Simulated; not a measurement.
# Si47P (Silicon): the cost of one run

Method: DFT, PBE, plane-wave PAW, default files, scalar-relativistic, as far as a step names no other.

## 1. Starting point

Symmetry: Pm, No. 6, monoclinic system. Conventional cell: a = 7.332 Å, b = 8.304 Å, c = 8.812 Å, α = 90.00°, β = 106.10°, γ = 90.00°. P (site symmetry m) has 12 Si at 2.44 to 2.51 Å as nearest neighbours. Around Si (site symmetry m) lie 12 Si at 2.44 to 2.51 Å. Si (site symmetry m) has 11 Si at 2.44 to 2.51 Å and 1 P at 2.44 Å as nearest neighbours. Only part of the 36 independent sites is listed.

As a file:

```
CELL_PARAMETERS angstrom
7.33200 0.00000 0.00000
-4.88800 8.46626 0.00000
0.00000 0.00000 8.30400
ATOMIC_POSITIONS crystal
P 0.11111 0.16667 0.12500
Si 0.11111 0.16667 0.62500
Si 0.11111 0.41667 0.12500
Si 0.11111 0.41667 0.62500
Si 0.11111 0.66667 0.12500
Si 0.11111 0.66667 0.62500
Si 0.11111 0.91667 0.12500
Si 0.11111 0.91667 0.62500
Si 0.44444 0.16667 0.12500
Si 0.44444 0.16667 0.62500
Si 0.44444 0.41667 0.12500
Si 0.44444 0.41667 0.62500
Si 0.44444 0.66667 0.12500
Si 0.44444 0.66667 0.62500
Si 0.44444 0.91667 0.12500
Si 0.44444 0.91667 0.62500
Si 0.77778 0.16667 0.12500
Si 0.77778 0.16667 0.62500
Si 0.77778 0.41667 0.12500
Si 0.77778 0.41667 0.62500
Si 0.77778 0.66667 0.12500
Si 0.77778 0.66667 0.62500
Si 0.77778 0.91667 0.12500
Si 0.77778 0.91667 0.62500
Si 0.22222 0.08333 0.37500
Si 0.22222 0.08333 0.87500
Si 0.22222 0.33333 0.37500
Si 0.22222 0.33333 0.87500
Si 0.22222 0.58333 0.37500
Si 0.22222 0.58333 0.87500
Si 0.22222 0.83333 0.37500
Si 0.22222 0.83333 0.87500
Si 0.55556 0.08333 0.37500
Si 0.55556 0.08333 0.87500
Si 0.55556 0.33333 0.37500
Si 0.55556 0.33333 0.87500
Si 0.55556 0.58333 0.37500
Si 0.55556 0.58333 0.87500
Si 0.55556 0.83333 0.37500
Si 0.55556 0.83333 0.87500
Si 0.88889 0.08333 0.37500
Si 0.88889 0.08333 0.87500
Si 0.88889 0.33333 0.37500
Si 0.88889 0.33333 0.87500
Si 0.88889 0.58333 0.37500
Si 0.88889 0.58333 0.87500
Si 0.88889 0.83333 0.37500
Si 0.88889 0.83333 0.87500
```

Atom 1 is the impurity.

## 2. Gradients at the starting positions

The input, input.yaml:

```yaml
crystal:
  lattice:
    - [7.332, 0.0, 0.0]
    - [-4.888, 8.4662643472, 0.0]
    - [0.0, 0.0, 8.304]
  atoms:
    - { symbol: P, position: [0.1111111111, 0.1666666667, 0.125] }
    - { symbol: Si, position: [0.1111111111, 0.1666666667, 0.625] }
    - { symbol: Si, position: [0.1111111111, 0.4166666667, 0.125] }
    - { symbol: Si, position: [0.1111111111, 0.4166666667, 0.625] }
    - { symbol: Si, position: [0.1111111111, 0.6666666667, 0.125] }
    - { symbol: Si, position: [0.1111111111, 0.6666666667, 0.625] }
    - { symbol: Si, position: [0.1111111111, 0.9166666667, 0.125] }
    - { symbol: Si, position: [0.1111111111, 0.9166666667, 0.625] }
    - { symbol: Si, position: [0.4444444444, 0.1666666667, 0.125] }
    - { symbol: Si, position: [0.4444444444, 0.1666666667, 0.625] }
    - { symbol: Si, position: [0.4444444444, 0.4166666667, 0.125] }
    - { symbol: Si, position: [0.4444444444, 0.4166666667, 0.625] }
    - { symbol: Si, position: [0.4444444444, 0.6666666667, 0.125] }
    - { symbol: Si, position: [0.4444444444, 0.6666666667, 0.625] }
    - { symbol: Si, position: [0.4444444444, 0.9166666667, 0.125] }
    - { symbol: Si, position: [0.4444444444, 0.9166666667, 0.625] }
    - { symbol: Si, position: [0.7777777778, 0.1666666667, 0.125] }
    - { symbol: Si, position: [0.7777777778, 0.1666666667, 0.625] }
    - { symbol: Si, position: [0.7777777778, 0.4166666667, 0.125] }
    - { symbol: Si, position: [0.7777777778, 0.4166666667, 0.625] }
    - { symbol: Si, position: [0.7777777778, 0.6666666667, 0.125] }
    - { symbol: Si, position: [0.7777777778, 0.6666666667, 0.625] }
    - { symbol: Si, position: [0.7777777778, 0.9166666667, 0.125] }
    - { symbol: Si, position: [0.7777777778, 0.9166666667, 0.625] }
    - { symbol: Si, position: [0.2222222222, 0.0833333333, 0.375] }
    - { symbol: Si, position: [0.2222222222, 0.0833333333, 0.875] }
    - { symbol: Si, position: [0.2222222222, 0.3333333333, 0.375] }
    - { symbol: Si, position: [0.2222222222, 0.3333333333, 0.875] }
    - { symbol: Si, position: [0.2222222222, 0.5833333333, 0.375] }
    - { symbol: Si, position: [0.2222222222, 0.5833333333, 0.875] }
    - { symbol: Si, position: [0.2222222222, 0.8333333333, 0.375] }
    - { symbol: Si, position: [0.2222222222, 0.8333333333, 0.875] }
    - { symbol: Si, position: [0.5555555556, 0.0833333333, 0.375] }
    - { symbol: Si, position: [0.5555555556, 0.0833333333, 0.875] }
    - { symbol: Si, position: [0.5555555556, 0.3333333333, 0.375] }
    - { symbol: Si, position: [0.5555555556, 0.3333333333, 0.875] }
    - { symbol: Si, position: [0.5555555556, 0.5833333333, 0.375] }
    - { symbol: Si, position: [0.5555555556, 0.5833333333, 0.875] }
    - { symbol: Si, position: [0.5555555556, 0.8333333333, 0.375] }
    - { symbol: Si, position: [0.5555555556, 0.8333333333, 0.875] }
    - { symbol: Si, position: [0.8888888889, 0.0833333333, 0.375] }
    - { symbol: Si, position: [0.8888888889, 0.0833333333, 0.875] }
    - { symbol: Si, position: [0.8888888889, 0.3333333333, 0.375] }
    - { symbol: Si, position: [0.8888888889, 0.3333333333, 0.875] }
    - { symbol: Si, position: [0.8888888889, 0.5833333333, 0.375] }
    - { symbol: Si, position: [0.8888888889, 0.5833333333, 0.875] }
    - { symbol: Si, position: [0.8888888889, 0.8333333333, 0.375] }
    - { symbol: Si, position: [0.8888888889, 0.8333333333, 0.875] }
total_charge: 1
kpoints:
  mp_grid: { grid: [3, 2, 2] }
scf:
  occupations: { method: fermi_dirac, width: 0.01 }
hamiltonian:
  xc: pbe
  pseudopotentials: { kind: paw }
output:
  forces: true
  stress: true
  populations: true
  efg: { contact_densities: true }
```

Command:

```
> dft run input.yaml --threads 1 --pin off --max-ram 3072MiB --backend cpu --events-out ev --progress --plain --runs-dir out
```

What time and memory should one allow on 1 thread of Arm Neoverse V2, shared host?

About 71 s, with a peak of 0.98 GiB.
